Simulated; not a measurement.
# SrMg6Zr: one candidate structure, part 3 of 3

Aim: relax SrMg6Zr from this start, CsBrF6 type (R-3, No. 148), and see where it ends.

DFT PBE, scalar-relativistic, plane waves, PAW. The steps go on from the part before.

### Step 4. Full relaxation (candidate A)

File input.yaml:

```yaml
crystal:
  lattice:
    - [4.4822476751, 2.5878269018, 2.9410864007]
    - [-4.4822476751, 2.5878269018, 2.9410864007]
    - [0.0, -5.1756538035, 2.9410864007]
  atoms:
    - { symbol: Sr, position: [0.5, 0.5, 0.5] }
    - { symbol: Mg, position: [0.9602054015, 0.5404784735, 0.2331689324] }
    - { symbol: Mg, position: [0.5404784735, 0.2331689324, 0.9602054015] }
    - { symbol: Mg, position: [0.2331689324, 0.9602054015, 0.5404784735] }
    - { symbol: Mg, position: [0.0397945985, 0.4595215265, 0.7668310676] }
    - { symbol: Mg, position: [0.4595215265, 0.7668310676, 0.0397945985] }
    - { symbol: Mg, position: [0.7668310676, 0.0397945985, 0.4595215265] }
    - { symbol: Zr, position: [0.0, 0.0, 0.0] }
basis:
  ecutwfc: 420
kpoints:
  mp_grid: { grid: [6, 6, 6] }
hamiltonian:
  xc: pbe
scf:
  occupations: { method: gaussian, width: 0.1 }
output:
  forces: true
  stress: true
  eigenvalues: true
relax:
  adjacent_minimum: "off"
  f_tol: 0.01
  max_steps: 80
  cell: { stress_tol: 0.05 }
```

Command:

```bash
$ dft run input.yaml --threads 1 --pin off --max-ram 2560MiB --backend cpu --events-out ev --progress --plain --runs-dir out
```

Log:

```text
Warning: RAYON_NUM_THREADS=1 ignored (pool sized by the plan → 1); use --threads N
Engine: dft, x86_64-unknown-linux-gnu
Pseudopotentials: kind: paw
Pseudopotential: Sr, paw, valence charge 10, recommended cutoff 420 eV (normal), Sr.paw
Pseudopotential: Mg, paw, valence charge 10, recommended cutoff 420 eV (normal), Mg.paw
Pseudopotential: Zr, paw, valence charge 12, recommended cutoff 420 eV (normal), Zr.paw
Functional definition: PBE
  parameter kappa = 0.804
  parameter beta = 0.06672455060314922
  exchange = pbe_x(kappa = kappa, mu = beta*pi^2/3)
  correlation = pbe_c(beta = beta)
Crystal: 8 atoms, lattice volume = 204.687 Å³
Basis set: ecut = 420 eV, 3927 PW (Γ), exchange–correlation on 80×80×80 points (8 copies of the dense FFT grid, shifted against one another)
Bands: 50, of which v1, the nominal top of the filled ones, is band 41 counted from 1 (40 counted from 0)
Symmetry: 6 space group operations
Space group: R-3 (ITA 148), of the structure as read, at distance tolerance 5.9e-5 Å
k-points: 40 of 216
Non-local potential: Sr, projectors of the file, l = 0: 3, l = 1: 2, l = 2: 2
Non-local potential: Mg, projectors of the file, l = 0: 3, l = 1: 2, l = 2: 1
Non-local potential: Zr, projectors of the file, l = 0: 3, l = 1: 2, l = 2: 2, l = 3: 2
PAW form: soft (Blöchl's): semilocal exchange-correlation on the pseudo side does not see the compensation charge
PAW one-centre angular grid: Sr, 110 points (default); XC on 64 Gauss nodes
PAW one-centre angular grid: Mg, 110 points (default); XC on 64 Gauss nodes
PAW one-centre angular grid: Zr, 590 points (default); XC on 64 Gauss nodes
Initial density: superposition of atomic densities (neutral atoms: chi_scale 0, normalization atom), corrected by the library's trained network
Initial wavefunctions: pseudopotential atomic-orbital guess
Functional: x = pbe(κ = 0.804, μ = 0.2195149727645171), c = pbe(β = 0.06672455060314922)
SCF iter   1: F=—  HF=-19269.643983 eV  |F-HF|=—  |Δ(HF+E_count)|=         —  Δρ=1.84e-3  dr2=1.07e-2  ethr=1.77e-3  ⟨swp⟩=9.6  Hψ=9860  notcnv=0
preconditioner: auto → Kerker (q_TF=auto, 2.342 Å⁻¹)  [metal: Δε(μ)=0.005 eV  Ē_g=3.668 eV  σ=0.100 eV  W_gap=0.03  n_scr=44 (ndim 8)  ℏωp=11.0 eV  f_vac=0.000  D(μ)=6.10/eV (n_scr^D=44)]
SCF iter   2: F=—  HF=-19269.644884 eV  |F-HF|=—  |Δ(HF+E_count)|=   9.01e-4  Δρ=1.31e-3  dr2=8.48e-3  ethr=1.31e-5  ⟨swp⟩=2.0  Hψ=2628  notcnv=0  defer=3
SCF iter   3: F=—  HF=-19269.644641 eV  |F-HF|=—  |Δ(HF+E_count)|=   2.43e-4  Δρ=5.48e-4  dr2=2.65e-3  ethr=1.03e-5  ⟨swp⟩=2.0  Hψ=2214  notcnv=0  defer=3
SCF iter   4: F=—  HF=-19269.644473 eV  |F-HF|=—  |Δ(HF+E_count)|=   1.68e-4  Δρ=2.90e-4  dr2=7.67e-4  ethr=3.23e-6  ⟨swp⟩=1.0  Hψ=1931  notcnv=0  defer=3
SCF iter   5: F=—  HF=-19269.644403 eV  |F-HF|=—  |Δ(HF+E_count)|=   7.05e-5  Δρ=3.45e-5  dr2=2.99e-6  ethr=9.35e-7  ⟨swp⟩=1.9  Hψ=2062  notcnv=0  defer=3
SCF iter   6: F=—  HF=-19269.644203 eV  |F-HF|=—  |Δ(HF+E_count)|=   2.00e-4  Δρ=1.09e-5  dr2=8.60e-7  ethr=3.64e-9  ⟨swp⟩=2.0  Hψ=2600  notcnv=0  defer=3
SCF iter   7: F=—  HF=-19269.644203 eV  |F-HF|=—  |Δ(HF+E_count)|=   1.09e-7  Δρ=4.17e-6  dr2=1.32e-7  ethr=1.05e-9  ⟨swp⟩=3.0  Hψ=3618  notcnv=0  defer=3
SCF iter   8: F=-19269.644203 eV  HF=-19269.644203 eV  |F-HF|=1.70e-8  |Δ(HF+E_count)|=   1.97e-8  Δρ=1.44e-6  dr2=2.02e-8  ethr=1.22e-10  ⟨swp⟩=9.5  Hψ=7202  notcnv=0
SCF 1 converged in 8 iterations: F = -19269.644203 eV  dr2 = 2.02e-8
relax step   1: F+E_penalty+E_count = -19269.64420292 eV  Δ(F+E_penalty+E_count) = +0.000e0 eV  max|allowed force component| = 2.550e-2 eV/Å  Δτ_max = 0.0000 Å  P = +0.141 GPa  Ω = 204.687 Å³  (8 SCF iters, dr2 threshold 1.00e-7 eV, accepted)
Crystal: 8 atoms, lattice volume = 205.653 Å³
Basis set: ecut = 420 eV, 3963 PW (Γ), exchange–correlation on 80×80×80 points (8 copies of the dense FFT grid, shifted against one another)
Initial density: handed on by an earlier stage of this run
Initial wavefunctions: those handed on with the density
iter 1 solved again at ethr=5.53e-7 eV; its pass at ethr=3.10e-3 eV (dr2=4.53e-4 eV) is discarded
SCF iter   1: F=—  HF=-19269.648758 eV  |F-HF|=—  |Δ(HF+E_count)|=         —  Δρ=2.81e-4  dr2=3.69e-4  ethr=5.53e-7  ⟨swp⟩=3.8  Hψ=9509  notcnv=0
preconditioner: auto → Kerker (q_TF=auto, 2.341 Å⁻¹)  [metal: Δε(μ)=0.020 eV  Ē_g=3.660 eV  σ=0.100 eV  W_gap=0.11  n_scr=44 (ndim 8)  ℏωp=11.0 eV  f_vac=0.000  D(μ)=6.17/eV (n_scr^D=44)]
SCF iter   2: F=—  HF=-19269.648725 eV  |F-HF|=—  |Δ(HF+E_count)|=   3.38e-5  Δρ=1.81e-4  dr2=1.36e-4  ethr=4.50e-7  ⟨swp⟩=1.0  Hψ=2000  notcnv=0
SCF iter   3: F=—  HF=-19269.648555 eV  |F-HF|=—  |Δ(HF+E_count)|=   1.70e-4  Δρ=4.38e-5  dr2=8.18e-6  ethr=1.66e-7  ⟨swp⟩=2.0  Hψ=2291  notcnv=0
iter 4 did not close the SCF: its close was put off for the readings that it lacked (scf_convergence_deferred on its scf_iter line)
SCF iter   4: F=-19269.648552 eV  HF=-19269.648552 eV  |F-HF|=5.49e-9  |Δ(HF+E_count)|=   2.06e-6  Δρ=6.65e-6  dr2=9.50e-8  ethr=9.98e-9  ⟨swp⟩=2.0  Hψ=2498  notcnv=0
iter 5 did not close the SCF: its close was put off for the readings that it lacked (scf_convergence_deferred on its scf_iter line)
SCF iter   5: F=-19269.648552 eV  HF=-19269.648552 eV  |F-HF|=1.57e-9  |Δ(HF+E_count)|=   1.67e-8  Δρ=1.82e-6  dr2=8.83e-9  ethr=1.16e-10  ⟨swp⟩=2.7  Hψ=3471  notcnv=0
SCF iter   6: F=-19269.648552 eV  HF=-19269.648552 eV  |F-HF|=2.22e-10  |Δ(HF+E_count)|=  2.36e-10  Δρ=4.56e-7  dr2=4.49e-10  ethr=1.08e-11  ⟨swp⟩=3.6  Hψ=7017  notcnv=0
SCF 2 converged in 6 iterations: F = -19269.648552 eV  dr2 = 4.49e-10
relax step   2: F+E_penalty+E_count = -19269.64855248 eV  Δ(F+E_penalty+E_count) = -4.350e-3 eV  max|allowed force component| = 1.597e-2 eV/Å  Δτ_max = 0.0109 Å  P = -0.011 GPa  Ω = 205.653 Å³  energy of the carried Pulay correction = -2.593e-5 eV  (6 SCF iters, dr2 threshold 2.69e-7 eV, accepted)
Crystal: 8 atoms, lattice volume = 205.516 Å³
Basis set: ecut = 420 eV, 3939 PW (Γ), exchange–correlation on 80×80×80 points (8 copies of the dense FFT grid, shifted against one another)
iter 1 solved again at ethr=4.04e-7 eV; its pass at ethr=3.10e-3 eV (dr2=3.31e-4 eV) is discarded
SCF iter   1: F=—  HF=-19269.649545 eV  |F-HF|=—  |Δ(HF+E_count)|=         —  Δρ=2.62e-4  dr2=2.31e-4  ethr=4.04e-7  ⟨swp⟩=3.0  Hψ=9408  notcnv=0
preconditioner: auto → Kerker (q_TF=auto, 2.341 Å⁻¹)  [metal: Δε(μ)=0.020 eV  Ē_g=3.666 eV  σ=0.100 eV  W_gap=0.11  n_scr=44 (ndim 8)  ℏωp=11.0 eV  f_vac=0.000  D(μ)=6.08/eV (n_scr^D=44)]
SCF iter   2: F=—  HF=-19269.649537 eV  |F-HF|=—  |Δ(HF+E_count)|=   8.16e-6  Δρ=1.64e-4  dr2=8.46e-5  ethr=2.81e-7  ⟨swp⟩=1.0  Hψ=2003  notcnv=0
SCF iter   3: F=—  HF=-19269.649453 eV  |F-HF|=—  |Δ(HF+E_count)|=   8.46e-5  Δρ=3.79e-5  dr2=4.41e-6  ethr=1.03e-7  ⟨swp⟩=1.5  Hψ=2428  notcnv=0
SCF iter   4: F=—  HF=-19269.649450 eV  |F-HF|=—  |Δ(HF+E_count)|=   3.13e-6  Δρ=6.12e-6  dr2=8.09e-8  ethr=5.38e-9  ⟨swp⟩=2.6  Hψ=2965  notcnv=0
iter 5 did not close the SCF: its close was put off for the readings that it lacked (scf_convergence_deferred on its scf_iter line)
SCF iter   5: F=-19269.649450 eV  HF=-19269.649450 eV  |F-HF|=5.40e-9  |Δ(HF+E_count)|=  2.66e-10  Δρ=1.83e-6  dr2=8.74e-9  ethr=9.86e-11  ⟨swp⟩=2.0  Hψ=3639  notcnv=0
SCF iter   6: F=-19269.649450 eV  HF=-19269.649450 eV  |F-HF|=4.84e-10  |Δ(HF+E_count)|=   2.66e-9  Δρ=5.95e-7  dr2=1.03e-9  ethr=1.07e-11  ⟨swp⟩=3.1  Hψ=6953  notcnv=0
SCF 3 converged in 6 iterations: F = -19269.649450 eV  dr2 = 1.03e-9
relax step   3: F+E_penalty+E_count = -19269.64944954 eV  Δ(F+E_penalty+E_count) = -8.971e-4 eV  max|allowed force component| = 3.222e-3 eV/Å  Δτ_max = 0.0131 Å  P = +0.028 GPa  Ω = 205.516 Å³  energy of the carried Pulay correction = -2.226e-5 eV  (6 SCF iters, dr2 threshold 3.24e-8 eV, accepted)
Crystal: 8 atoms, lattice volume = 205.725 Å³
iter 1 solved again at ethr=6.33e-8 eV; its pass at ethr=3.10e-3 eV (dr2=5.19e-5 eV) is discarded
SCF iter   1: F=—  HF=-19269.649576 eV  |F-HF|=—  |Δ(HF+E_count)|=         —  Δρ=7.81e-5  dr2=5.11e-5  ethr=6.33e-8  ⟨swp⟩=3.0  Hψ=8922  notcnv=0
preconditioner: auto → Kerker (q_TF=auto, 2.341 Å⁻¹)  [metal: Δε(μ)=0.018 eV  Ē_g=3.664 eV  σ=0.100 eV  W_gap=0.10  n_scr=44 (ndim 8)  ℏωp=11.0 eV  f_vac=0.000  D(μ)=6.10/eV (n_scr^D=44)]
SCF iter   2: F=—  HF=-19269.649492 eV  |F-HF|=—  |Δ(HF+E_count)|=   8.41e-5  Δρ=3.73e-5  dr2=1.10e-5  ethr=6.23e-8  ⟨swp⟩=1.1  Hψ=2005  notcnv=0
SCF iter   3: F=—  HF=-19269.649484 eV  |F-HF|=—  |Δ(HF+E_count)|=   7.58e-6  Δρ=8.85e-6  dr2=4.47e-7  ethr=1.34e-8  ⟨swp⟩=1.9  Hψ=2385  notcnv=0
SCF iter   4: F=—  HF=-19269.649486 eV  |F-HF|=—  |Δ(HF+E_count)|=   1.56e-6  Δρ=2.00e-6  dr2=1.66e-8  ethr=5.45e-10  ⟨swp⟩=2.0  Hψ=2404  notcnv=0
iter 5 did not close the SCF: its close was put off for the readings that it lacked (scf_convergence_deferred on its scf_iter line)
SCF iter   5: F=-19269.649486 eV  HF=-19269.649486 eV  |F-HF|=3.13e-10  |Δ(HF+E_count)|=   2.17e-9  Δρ=5.20e-7  dr2=8.86e-10  ethr=2.02e-11  ⟨swp⟩=2.0  Hψ=2643  notcnv=0
SCF iter   6: F=-19269.649486 eV  HF=-19269.649486 eV  |F-HF|=2.55e-11  |Δ(HF+E_count)|=  5.82e-11  Δρ=1.49e-7  dr2=4.54e-11  ethr=1.08e-12  ⟨swp⟩=2.0  Hψ=6619  notcnv=0
SCF 4 converged in 6 iterations: F = -19269.649486 eV  dr2 = 4.54e-11
relax step   4: F+E_penalty+E_count = -19269.64948576 eV  Δ(F+E_penalty+E_count) = -3.622e-5 eV  max|allowed force component| = 1.725e-3 eV/Å  Δτ_max = 0.0015 Å  P = -0.004 GPa  Ω = 205.725 Å³  energy of the carried Pulay correction = -2.787e-5 eV  (6 SCF iters, dr2 threshold 9.19e-9 eV, accepted)
Initial wavefunctions: pseudopotential atomic-orbital guess (no wavefunctions were taken with the density)
iter 1 solved again at ethr=2.52e-6 eV; its pass at ethr=3.10e-3 eV (dr2=2.07e-3 eV) is discarded
SCF iter   1: F=—  HF=-19269.649587 eV  |F-HF|=—  |Δ(HF+E_count)|=         —  Δρ=2.56e-5  dr2=5.00e-8  ethr=2.52e-6  ⟨swp⟩=2.9  Hψ=13122  notcnv=0
eigensolver tolerance schedule: the retry pair's looser diagonalisation over-reported the residual by 41289.01 of it (diagonalisation noise at an unbounded share of the residual, at the tolerance the schedule requests for it); recorded, not acted on — ethr = c·dr2/N_el stays at c = 1.0e-1
preconditioner: auto → Kerker (q_TF=auto, 2.341 Å⁻¹)  [metal: Δε(μ)=0.018 eV  Ē_g=3.663 eV  σ=0.100 eV  W_gap=0.10  n_scr=44 (ndim 8)  ℏωp=11.0 eV  f_vac=0.000  D(μ)=6.09/eV (n_scr^D=44)]
SCF iter   2: F=—  HF=-19269.649512 eV  |F-HF|=—  |Δ(HF+E_count)|=   7.44e-5  Δρ=1.30e-5  dr2=1.17e-8  ethr=6.10e-11  ⟨swp⟩=4.5  Hψ=5881  notcnv=0
SCF iter   3: F=—  HF=-19269.649513 eV  |F-HF|=—  |Δ(HF+E_count)|=   1.21e-6  Δρ=5.91e-6  dr2=2.79e-9  ethr=1.43e-11  ⟨swp⟩=1.9  Hψ=2100  notcnv=0
iter 4 did not close the SCF: its close was put off for the readings that it lacked (scf_convergence_deferred on its scf_iter line)
SCF iter   4: F=-19269.649514 eV  HF=-19269.649514 eV  |F-HF|=7.28e-12  |Δ(HF+E_count)|=   3.10e-7  Δρ=1.37e-7  dr2=4.20e-11  ethr=3.40e-12  ⟨swp⟩=2.0  Hψ=2644  notcnv=0
iter 5 did not close the SCF: its close was put off for the readings that it lacked (scf_convergence_deferred on its scf_iter line)
SCF iter   5: F=-19269.649514 eV  HF=-19269.649514 eV  |F-HF|=1.09e-11  |Δ(HF+E_count)|=  3.64e-12  Δρ=6.82e-8  dr2=1.20e-11  ethr=1.00e-12  ⟨swp⟩=1.0  Hψ=2000  notcnv=0
iter 6 did not close the SCF: its close was put off for the readings that it lacked (scf_convergence_deferred on its scf_iter line)
SCF iter   6: F=-19269.649514 eV  HF=-19269.649514 eV  |F-HF|=3.64e-12  |Δ(HF+E_count)|=  7.28e-12  Δρ=2.68e-8  dr2=1.41e-12  ethr=1.00e-12  ⟨swp⟩=1.0  Hψ=2000  notcnv=0
iter 7 did not close the SCF: its close was put off for the readings that it lacked (scf_convergence_deferred on its scf_iter line)
SCF iter   7: F=-19269.649514 eV  HF=-19269.649514 eV  |F-HF|=7.28e-12  |Δ(HF+E_count)|=  1.09e-11  Δρ=8.54e-9  dr2=1.04e-13  ethr=1.00e-12  ⟨swp⟩=1.0  Hψ=2001  notcnv=0
SCF iter   8: F=-19269.649514 eV  HF=-19269.649514 eV  |F-HF|=3.64e-12  |Δ(HF+E_count)|=  7.28e-12  Δρ=1.81e-9  dr2=4.31e-15  ethr=1.00e-12  ⟨swp⟩=3.5  Hψ=5912  notcnv=0
SCF 5 converged in 8 iterations: F = -19269.649514 eV  dr2 = 4.31e-15
relax step   5: F+E_penalty+E_count = -19269.64951369 eV  Δ(F+E_penalty+E_count) = -2.793e-5 eV  max|allowed force component| = 1.723e-3 eV/Å  Δτ_max = 0.0000 Å  P = -0.004 GPa  Ω = 205.725 Å³  stress off target by 6.26e-3 GPa  SCF on the basis re-selected at this cell (its energy is not comparable with the rows above)  (8 SCF iters)
basis re-selected at this cell: Δ(F+E_penalty+E_count) = -2.793e-5 eV, ΔP = +0.000 GPa vs the last step (what re-selecting the basis moved, of the pressure what is left beyond the Pulay correction that the steps carried, after the strain that the cell walked since its last selection, with what the two solves' SCF thresholds leave and, on support functions, any second-order correction that the steps lacked; it is no measure of the basis error at this ecutwfc). This SCF's stress stands 6.26e-3 GPa from its target on what of the cell is left free (relax.cell.stress_tol is 5.00e-2 GPa) and its largest allowed force component is 1.72e-3 eV/Å (relax.f_tol is 1.00e-2 eV/Å): within both
SCF converged after 8 iterations
Free energy (F): -19269.649514 eV
Harris-Foulkes:  -19269.649514 eV  (|F-HF|=3.64e-12)
Internal energy: -19269.619042 eV  (E = F + TS)
E sigma→0 (E₀):  -19269.634278 eV
Entropy (-TS):   -0.030472 eV (-3.809 meV/atom)
Fermi energy:    6.660462 eV
--- Per-component energies (eV) ---
  E_band       = -2377.251597
  E_kinetic    = 1022.841308
  E_local      = -11347.027741  (includes V_loc(G=0)·N_el)
  E_nonlocal   = 857.895116
  E_hartree    = 3973.907421
  E_xc         = -502.897718
  E_vxc        = -569.510472  (∫ρ·V_xc dr)
  E_paw        = -7403.272804  (= ΣΔE_a)
  E_vpaw       = -289.264655  (= ΣTr[D̂ρ^β])
  E_aug_tail   = 0.000008  (compensation charges beyond the density's cutoff)
  E_ewald      = -5871.064632
  E_smearing   = -0.030472  (= −TS)
  E_closure    = -0.000000  (closes the sum)
  Σ components = -19269.649514   (vs F -19269.649514, Δ=0.00e0)
--- Forces (eV/Å), atoms counted from 1 ---
  atom   1  Sr    -0.00000000     0.00000000     0.00000000
  atom   2  Mg    -0.00018620    -0.00172321     0.00079460
  atom   3  Mg    -0.00139925     0.00102286     0.00079460
  atom   4  Mg     0.00158544     0.00070035     0.00079460
  atom   5  Mg     0.00018620     0.00172321    -0.00079460
  atom   6  Mg     0.00139925    -0.00102286    -0.00079460
  atom   7  Mg    -0.00158544    -0.00070035    -0.00079460
  atom   8  Zr     0.00000000     0.00000000    -0.00000000
  max |Σ_I F_I| component: 9.32e-18 eV/Å
--- Stress (GPa, compression-positive) ---
       -0.003156       0.000000      -0.000000
       -0.000000      -0.003156      -0.000000
       -0.000000      -0.000000      -0.006259
  P = ⅓ Tr σ = -0.0042 GPa (-0.042 kbar)
--- Band table (eV; the first three rows and the last of 40) ---
  k-point 0: bands = ["-69.1408", "-69.1387", "-69.1387", "-69.1380", "-69.1366", "-69.1366", "-42.7673", "-35.9254", "-35.9254", "-35.9211", "-35.9132", "-35.9132", "-35.9098", "-35.9098", "-35.9066", "-35.8964", "-35.8940", "-35.8940", "-35.8861", "-35.8655", "-35.8655", "-35.8642", "-35.8642", "-35.8562", "-35.8545", "-29.1038", "-20.7864", "-20.7481", "-20.7481", "-11.2172", "-11.2172", "-11.1216", "0.4414", "3.8134", "3.8134", "4.7605", "4.7605", "5.6975", "5.6975", "5.8239", "5.9354", "6.7049", "7.3076", "7.3076", "7.4461", "8.3075", "8.3075", "8.5535", "8.5535", "10.2139"]
  k-point 1: bands = ["-69.1407", "-69.1389", "-69.1388", "-69.1379", "-69.1366", "-69.1365", "-42.7673", "-35.9254", "-35.9251", "-35.9211", "-35.9144", "-35.9140", "-35.9086", "-35.9084", "-35.9063", "-35.8970", "-35.8942", "-35.8935", "-35.8868", "-35.8668", "-35.8656", "-35.8636", "-35.8625", "-35.8568", "-35.8549", "-29.1038", "-20.7864", "-20.7482", "-20.7481", "-11.2182", "-11.2171", "-11.1219", "0.5757", "3.2986", "3.8771", "4.8526", "4.9940", "5.4016", "5.5684", "5.7549", "6.5139", "6.7612", "7.0129", "7.3506", "7.8039", "8.0197", "8.2990", "8.5025", "8.6357", "9.8164"]
  k-point 2: bands = ["-69.1404", "-69.1393", "-69.1388", "-69.1378", "-69.1367", "-69.1365", "-42.7673", "-35.9252", "-35.9247", "-35.9209", "-35.9156", "-35.9152", "-35.9074", "-35.9059", "-35.9054", "-35.8986", "-35.8949", "-35.8922", "-35.8885", "-35.8679", "-35.8658", "-35.8623", "-35.8602", "-35.8584", "-35.8560", "-29.1038", "-20.7865", "-20.7484", "-20.7480", "-11.2201", "-11.2168", "-11.1224", "0.9689", "2.4218", "4.0586", "4.8793", "5.1610", "5.3986", "5.6005", "5.8027", "6.4080", "6.5630", "7.1912", "7.3454", "7.7639", "8.0352", "8.2290", "8.4566", "8.9833", "9.4830"]
  k-point 39: bands = ["-69.1397", "-69.1397", "-69.1379", "-69.1379", "-69.1379", "-69.1362", "-42.7673", "-35.9233", "-35.9189", "-35.9189", "-35.9170", "-35.9159", "-35.9082", "-35.9082", "-35.8992", "-35.8992", "-35.8987", "-35.8933", "-35.8933", "-35.8709", "-35.8633", "-35.8596", "-35.8596", "-35.8589", "-35.8589", "-29.1036", "-20.7866", "-20.7486", "-20.7486", "-11.2219", "-11.2219", "-11.1243", "2.9390", "2.9390", "3.2353", "3.2353", "4.0650", "4.3875", "4.6702", "4.9938", "6.8153", "6.8153", "7.8385", "7.8385", "8.1568", "8.4583", "8.4583", "9.5059", "9.5059", "9.6704"]
--- Relaxed structure (4 steps of the walk, 4 accepted, 1 SCFs on fresh bases) ---
  F+E_penalty+E_count = -19269.64951369 eV   max|allowed force component| = 1.723e-3 eV/Å   (the final SCF, on the basis selected at the relaxed cell)
  cell:  # Å, volume = 205.7251 Å³
    - [4.50816078310071, 2.602787841689868, 2.9221184185393985]
    - [-4.50816078310071, 2.602787841689868, 2.9221184185393985]
    - [2.8924816989087473e-19, -5.20557568333006, 2.9221184185836475]
  atoms:
    - { symbol: Sr, position: [0.5, 0.5, 0.49999999999999994] }
    - { symbol: Mg, position: [0.9592050049282881, 0.5442471080763202, 0.2325403121802797] }
    - { symbol: Mg, position: [0.5442471080763204, 0.23254031218027976, 0.9592050049282881] }
    - { symbol: Mg, position: [0.23254031218027954, 0.9592050049282879, 0.5442471080763199] }
    - { symbol: Mg, position: [0.040794995071712026, 0.45575289192367985, 0.7674596878197203] }
    - { symbol: Mg, position: [0.45575289192367985, 0.7674596878197204, 0.040794995071712026] }
    - { symbol: Mg, position: [0.7674596878197203, 0.040794995071711915, 0.4557528919236798] }
    - { symbol: Zr, position: [-3.2316968451417025e-20, 8.501640842367187e-21, 7.45033314292507e-20] }
```

Wall time 69 s (1 thread of Intel Xeon Platinum 8488C (Sapphire Rapids), shared host); peak memory 0.68 GiB.

Step by step:

```csv
step,E - E(step 1) (eV/cell),largest force component (eV/Å),pressure (GPa),volume (Å³)
1,0.0000,0.0255,0.14,204.69
2,-0.0043,0.0160,-0.01,205.65
3,-0.0052,0.0032,0.03,205.52
4,-0.0053,0.0017,0.00,205.73
5,-0.0053,0.0017,0.00,205.73
```

Step 1 is the start. Step 5 repeats the geometry before it on a plane-wave basis chosen anew for that cell, so its energy need not be comparable with the rows above.

Lengths and angles in the start's conventional setting:

|  | before | after | change |
| --- | --- | --- | --- |
| a (Å) | 8.964 | 9.016 | +0.6 % |
| b (Å) | 8.964 | 9.016 | +0.6 % |
| c (Å) | 8.823 | 8.766 | -0.6 % |
| volume (Å³/atom) | 25.59 | 25.72 | +0.5 % |
| shortest distance (Å) | 2.867 | 2.875 | +0.3 % |
| space group (0.01 Å) | R-3 | R-3 | same |

The run keeps the 6 symmetry operations of the start, so it could not have lowered the symmetry.

### Step 5. Results

What follows sums up all 3 parts.

Formation energies count from the elements, computed with the same settings in runs not shown here.

Rows marked E are candidates relaxed earlier by the same steps.

```
candidate                         start  space group at the end  atoms  volume (Å³/atom)  energy above the lowest (meV/atom)  gap on the mesh (eV)  formation energy (eV/atom)
        A    CsBrF6 type (R-3, No. 148)                     R-3      8             25.72                                 0.0                  0.00                      +0.154
       E1  ZrTiF6 type (Fm-3m, No. 225)                   Fm-3m      8             66.50                              1035.0                  0.00                      +1.189
```

A (R-3) is lowest, 1035 meV/atom under E1. Other structures, not tried here, may lie lower. The lowest formation energy here, +0.15 eV/atom, is positive, so the elements lie lower than the structures tried; another structure of the compound can lie lower.
